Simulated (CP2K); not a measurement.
# AM1 run of C2H6OSn (SMILES C1[CH2][SnH2][O]1), part 2 of 2

CP2K 2026.2. Earlier steps stand in the parts before.

## Step 3: The triplet at the same level

gas.inp reads:

```
&GLOBAL
   PROJECT_NAME gas
   RUN_TYPE ENERGY_FORCE
   PRINT_LEVEL MEDIUM
&END

&FORCE_EVAL
   METHOD Quickstep
   &DFT
      MULTIPLICITY 3
      UNRESTRICTED_KOHN_SHAM T
      &QS
         METHOD AM1
         EPS_DEFAULT 1.0E-10
         &SE
            &COULOMB
               CUTOFF [angstrom] 50
               RC_RANGE [angstrom] 0
            &END
            &EXCHANGE
               CUTOFF [angstrom] 50
               RC_RANGE [angstrom] 0
            &END
         &END
      &END
      &POISSON
         PERIODIC NONE
         POISSON_SOLVER ANALYTIC
      &END
      &SCF
         SCF_GUESS ATOMIC
         EPS_SCF 1.0E-06
         MAX_SCF 30
         &OT
            MINIMIZER DIIS
            PRECONDITIONER FULL_ALL
         &END
         &OUTER_SCF
            EPS_SCF 1.0E-06
            MAX_SCF 10
         &END
      &END
      &PRINT
         &MOMENTS
            PERIODIC F
            REFERENCE COM
            MAX_MOMENT 1
         &END
         &MO_CUBES
            NLUMO 3
            NHOMO -1
            WRITE_CUBE F
         &END
         &HIRSHFELD OFF
         &END
      &END
   &END
   &SUBSYS
      &CELL
         ABC 16.6 14.7 16
         PERIODIC NONE
      &END
      &COORD
         SCALED T
         C    0.41751777   0.54640918   0.44097250
         C    0.43171355   0.44422891   0.45224562
         Sn   0.54349127   0.47945544   0.51825375
         O    0.48323946   0.59251259   0.47758000
         H    0.41386476   0.56465068   0.37488812
         H    0.36187440   0.56799354   0.47156688
         H    0.38659548   0.41024660   0.49030938
         H    0.44089066   0.40748741   0.39405938
         H    0.55448524   0.48093027   0.62511188
         H    0.63812560   0.47427857   0.47512500
      &END
   &END
   &PRINT
      &FORCES ON
      &END
   &END
&END
```

The run is started by

```sh
OMP_NUM_THREADS=1 cp2k.psmp gas.inp > gas.out
```

Standard output:

```text
CP2K| version string:                                       CP2K version 2026.2
 CP2K| Input file name                                                   gas.inp

 GLOBAL| Basis set file name                                           BASIS_SET
 GLOBAL| Potential file name                                           POTENTIAL
 GLOBAL| Coordinate file name                                      __STD_INPUT__
 GLOBAL| Method name                                                        CP2K
 GLOBAL| Project name                                                        gas
 GLOBAL| Run type                                                   ENERGY_FORCE
 GLOBAL| FFT library                                                       FFTW3
 GLOBAL| Diagonalization library                                       ScaLAPACK
 GLOBAL| Global print level                                               MEDIUM
 GLOBAL| Total number of message passing processes                             1
 GLOBAL| Number of threads for this process                                    1
 GLOBAL| CPU model name                          AMD EPYC 9R45 96-Core Processor

 CELL| Volume [angstrom^3]:                                          3904.320000
 CELL| Vector a [angstrom]:      16.600     0.000     0.000   |a| =    16.600000
 CELL| Vector b [angstrom]:       0.000    14.700     0.000   |b| =    14.700000
 CELL| Vector c [angstrom]:       0.000     0.000    16.000   |c| =    16.000000
 CELL| Angle (b,c), alpha [degree]:                                    90.000000
 CELL| Angle (a,c), beta  [degree]:                                    90.000000
 CELL| Angle (a,b), gamma [degree]:                                    90.000000
 CELL| Numerically orthorhombic:                                             YES
 CELL| Periodicity                                                          NONE

 GENERATE|  Preliminary Number of Bonds generated:                             0
 GENERATE|  Achieved consistency in connectivity generation.

                                   2008 - 2015

 SEMIEMPIRICAL|                             Coulomb Integral cutoff/taper values
 SEMIEMPIRICAL| Cutoff [a.u.]                                             94.486
 SEMIEMPIRICAL| Taper  [a.u.]                                             94.486
 SEMIEMPIRICAL| Range  [a.u.]                                              0.000

 SEMIEMPIRICAL|                            Exchange Integral cutoff/taper values
 SEMIEMPIRICAL| Cutoff [a.u.]                                             94.486
 SEMIEMPIRICAL| Taper  [a.u.]                                             94.486
 SEMIEMPIRICAL| Range  [a.u.]                                              0.000

 ATOMIC KIND INFORMATION

  1. Atomic kind: C                                     Number of atoms:       2

     Orbital Basis Set                                             Carbon_STO-6G

       Number of orbital shell sets:                                           2
       Number of orbital shells:                                               2
       Number of primitive Cartesian functions:                               12
       Number of Cartesian basis functions:                                    4
       Number of spherical basis functions:                                    4
       Norm type:                                                              2

     AE Potential information for                                         Carbon
       Gaussian exponent of the core charge distribution:               3.373250
       Electronic configuration (s p d ...):                       2   2   0   0

  2. Atomic kind: Sn                                    Number of atoms:       1

     Orbital Basis Set                                                Tin_STO-6G

       Number of orbital shell sets:                                           2
       Number of orbital shells:                                               2
       Number of primitive Cartesian functions:                               12
       Number of Cartesian basis functions:                                    4
       Number of spherical basis functions:                                    4
       Norm type:                                                              2

     AE Potential information for                                            Tin
       Gaussian exponent of the core charge distribution:               1.005986
       Electronic configuration (s p d ...):                       2   2   0   0

  3. Atomic kind: O                                     Number of atoms:       1

     Orbital Basis Set                                             Oxygen_STO-6G

       Number of orbital shell sets:                                           2
       Number of orbital shells:                                               2
       Number of primitive Cartesian functions:                               12
       Number of Cartesian basis functions:                                    4
       Number of spherical basis functions:                                    4
       Norm type:                                                              2

     AE Potential information for                                         Oxygen
       Gaussian exponent of the core charge distribution:               3.753049
       Electronic configuration (s p d ...):                       2   4   0   0

  4. Atomic kind: H                                     Number of atoms:       6

     Orbital Basis Set                                           Hydrogen_STO-6G

[... 98 lines left out ...]
  Step     Update method      Time    Convergence         Total energy    Change
[... 14 lines left out ...]
  Total energy [eV]:                                         -737.56188577854334
[... 2 lines left out ...]
  Heat of formation [kcal/mol]:                                76.72866197370381
[... 1 line left out ...]
  outer SCF iter =    1 RMS gradient =   0.13E-02 energy =        -27.1049017450
[... 9 lines left out ...]
  eps_taylor     :   0.10000E-15                  max_taylor     :             4
  ----------------------------------- OT ---------------------------------------

  Step     Update method      Time    Convergence         Total energy    Change
  ------------------------------------------------------------------------------
     1 OT DIIS     0.15E+00    0.0     0.00202807       -27.1053265030 -4.25E-04
     2 OT DIIS     0.15E+00    0.0     0.00187240       -27.1056386682 -3.12E-04
     3 OT DIIS     0.15E+00    0.0     0.00160644       -27.1066785202 -1.04E-03
[... 26 lines of this table left out ...]
    30 OT DIIS     0.15E+00    0.0     0.00004533       -27.1140843668 -1.35E-06

  Leaving inner SCF loop after reaching    30 steps.

  Core-core repulsion energy [eV]:                           1468.01748567166692
  Core Hamiltonian energy [eV]:                             -1153.09220434853637
  Two-electron integral energy [eV]:                        -2105.47407789508361
  Electronic energy [eV]:                                   -2205.82924329607795

  Total energy [eV]:                                         -737.81175762441103

  Atomic reference energy [eV]:                               740.88915521090132
  Heat of formation [kcal/mol]:                                70.96647986368974

  outer SCF iter =    2 RMS gradient =   0.45E-04 energy =        -27.1140843668

  ----------------------------------- OT ---------------------------------------
  Minimizer      : DIIS                : direct inversion
                                         in the iterative subspace
                                         using   7 DIIS vectors
                                         safer DIIS on
  Preconditioner : FULL_ALL            : diagonalization, state selective
  Precond_solver : DEFAULT
  stepsize       :    0.15000000                  energy_gap     :    0.08000000
  eps_taylor     :   0.10000E-15                  max_taylor     :             4
  ----------------------------------- OT ---------------------------------------

  Step     Update method      Time    Convergence         Total energy    Change
  ------------------------------------------------------------------------------
     1 OT DIIS     0.15E+00    0.0     0.00004336       -27.1140848524 -4.86E-07
     2 OT DIIS     0.15E+00    0.0     0.00004211       -27.1140849991 -1.47E-07
     3 OT DIIS     0.15E+00    0.0     0.00003614       -27.1140861446 -1.15E-06
[... 14 lines of this table left out ...]
    18 OT SD       0.15E+00    0.0     0.00000089       -27.1140914269 -1.15E-09

  *** SCF run converged in    18 steps ***

  Core-core repulsion energy [eV]:                           1468.01748567166692
  Core Hamiltonian energy [eV]:                             -1152.91755070050226
  Two-electron integral energy [eV]:                        -2105.82376942270503
  Electronic energy [eV]:                                   -2205.82943541185477

  Total energy [eV]:                                         -737.81194974018786

  Atomic reference energy [eV]:                               740.88915521090132
  Heat of formation [kcal/mol]:                                70.96204956827698

  outer SCF iter =    3 RMS gradient =   0.89E-06 energy =        -27.1140914269
  outer SCF loop converged in   3 iterations or   78 steps

 POPULATION ANALYSIS

 # Atom  Element  Kind  Atomic population (alpha,beta)   Net charge  Spin moment
      1     C        1           1.973789     2.060719    -0.034508    -0.086929
      2     C        1           2.449877     2.121363    -0.571240     0.328514
      3     Sn       2           1.638361     1.539418     0.822221     0.098944
[... 6 lines of this table left out ...]
     10     H        4           0.783585     0.481633    -0.265218     0.301952
 # Total charge and spin        13.000000    11.000000     0.000000

 SE_DIPOLE| Dipole type                                             non-periodic
 SE_DIPOLE| Moment [a.u.]           0.80509234      -0.21703578       0.46153241
 SE_DIPOLE| Moment [Debye]          2.04634041      -0.55164987       1.17309827
 SE_DIPOLE| Derivative [a.u.]       0.00000000       0.00000000       0.00000000

 *** WARNING in qs_scf_post_se.F:140 :: Printing of MO cube files not ***
 *** implemented for Semi-Empirical method.                           ***

 ENERGY| Total FORCE_EVAL ( QS ) energy [hartree]            -27.114091426999401

 FORCES| Atomic forces [hartree/bohr]
 FORCES|   Atom     x               y               z               |f|
 FORCES|      1  3.37073653E-02 -2.49414488E-02  1.91120673E-02   4.60818127E-02
 FORCES|      2  1.16948790E-02  1.58669884E-02  6.39577028E-03   2.07228713E-02
 FORCES|      3  5.18947585E-02 -5.50911456E-02  3.25414809E-02   8.23835436E-02
[... 7 lines of this table left out ...]
 FORCES| Sum    -9.48893741E-16 -8.60422844E-16 -4.30211422E-16
 FORCES| Total atomic force                                       1.35122488E-15

 MEMORY| Estimated peak process memory [MiB]                                 188

 -------------------------------------------------------------------------------
 ----                             MULTIGRID INFO                            ----
 -------------------------------------------------------------------------------
 total grid count     :          1806              cutoff [a.u.]            1.00

 -------------------------------------------------------------------------------
 -                                                                             -
 -                                T I M I N G                                  -
 -                                                                             -
 -------------------------------------------------------------------------------
 SUBROUTINE                       CALLS  ASD         SELF TIME        TOTAL TIME
                                MAXIMUM       AVERAGE  MAXIMUM  AVERAGE  MAXIMUM
 CP2K                                 1  1.0    0.003    0.003    1.033    1.033
 qs_forces                            1  2.0    0.000    0.000    1.025    1.025
 qs_energies                          1  3.0    0.000    0.000    1.023    1.023
 scf_env_do_scf                       1  4.0    0.000    0.000    1.019    1.019
 scf_env_do_scf_inner_loop           78  5.0    0.005    0.005    0.994    0.994
 qs_scf_new_mos                      78  6.0    0.001    0.001    0.916    0.916
 qs_scf_loop_do_ot                   78  7.0    0.000    0.000    0.916    0.916
 ot_scf_mini                         78  8.0    0.001    0.001    0.877    0.877
 dbcsr_multiply_generic            3402 11.3    0.046    0.046    0.783    0.783
 ot_mini                             78  9.0    0.000    0.000    0.617    0.617
 qs_ot_get_derivative               156 10.0    0.000    0.000    0.476    0.476
 make_m2s                          6804 12.3    0.022    0.022    0.398    0.398
 make_images                       6804 13.3    0.067    0.067    0.239    0.239
 qs_ot_get_derivative_diag          100 11.0    0.001    0.001    0.238    0.238
 qs_ot_get_p                        162  8.9    0.000    0.000    0.187    0.187
 -------------------------------------------------------------------------------

 -------------------------------------------------------------------------------
```

Wall time 1.9 s (1 thread of AMD EPYC 9R45 (Zen 5), shared host); peak memory 0.19 GiB.

## Step 4: What came out

This closing draws on all 2 parts.

At AM1:

| quantity | value |
| --- | --- |
| singlet: total energy | -27.20608 Eh |
| singlet: dipole moment | 3.25 D |
| singlet: HOMO energy | -9.92 eV |
| singlet: LUMO energy | -0.85 eV |
| singlet: HOMO–LUMO gap | 9.08 eV |
| singlet: heat of formation at this unrelaxed shape | 13.2 kcal/mol |
| singlet: largest force on an atom | 1.790 eV/Å |
| triplet: total energy | -27.11409 Eh |
| triplet: dipole moment | 2.42 D |
| triplet: heat of formation at this unrelaxed shape | 71.0 kcal/mol |
| triplet: largest force on an atom | 4.635 eV/Å |
| vertical energy of the triplet above the singlet | 2.503 eV |

**Reading.** At this shape the triplet lies 2.50 eV (242 kJ/mol) above the singlet. The largest force (singlet) is 1.79 eV/Å: the shape isn't a stationary point for this species at this level.
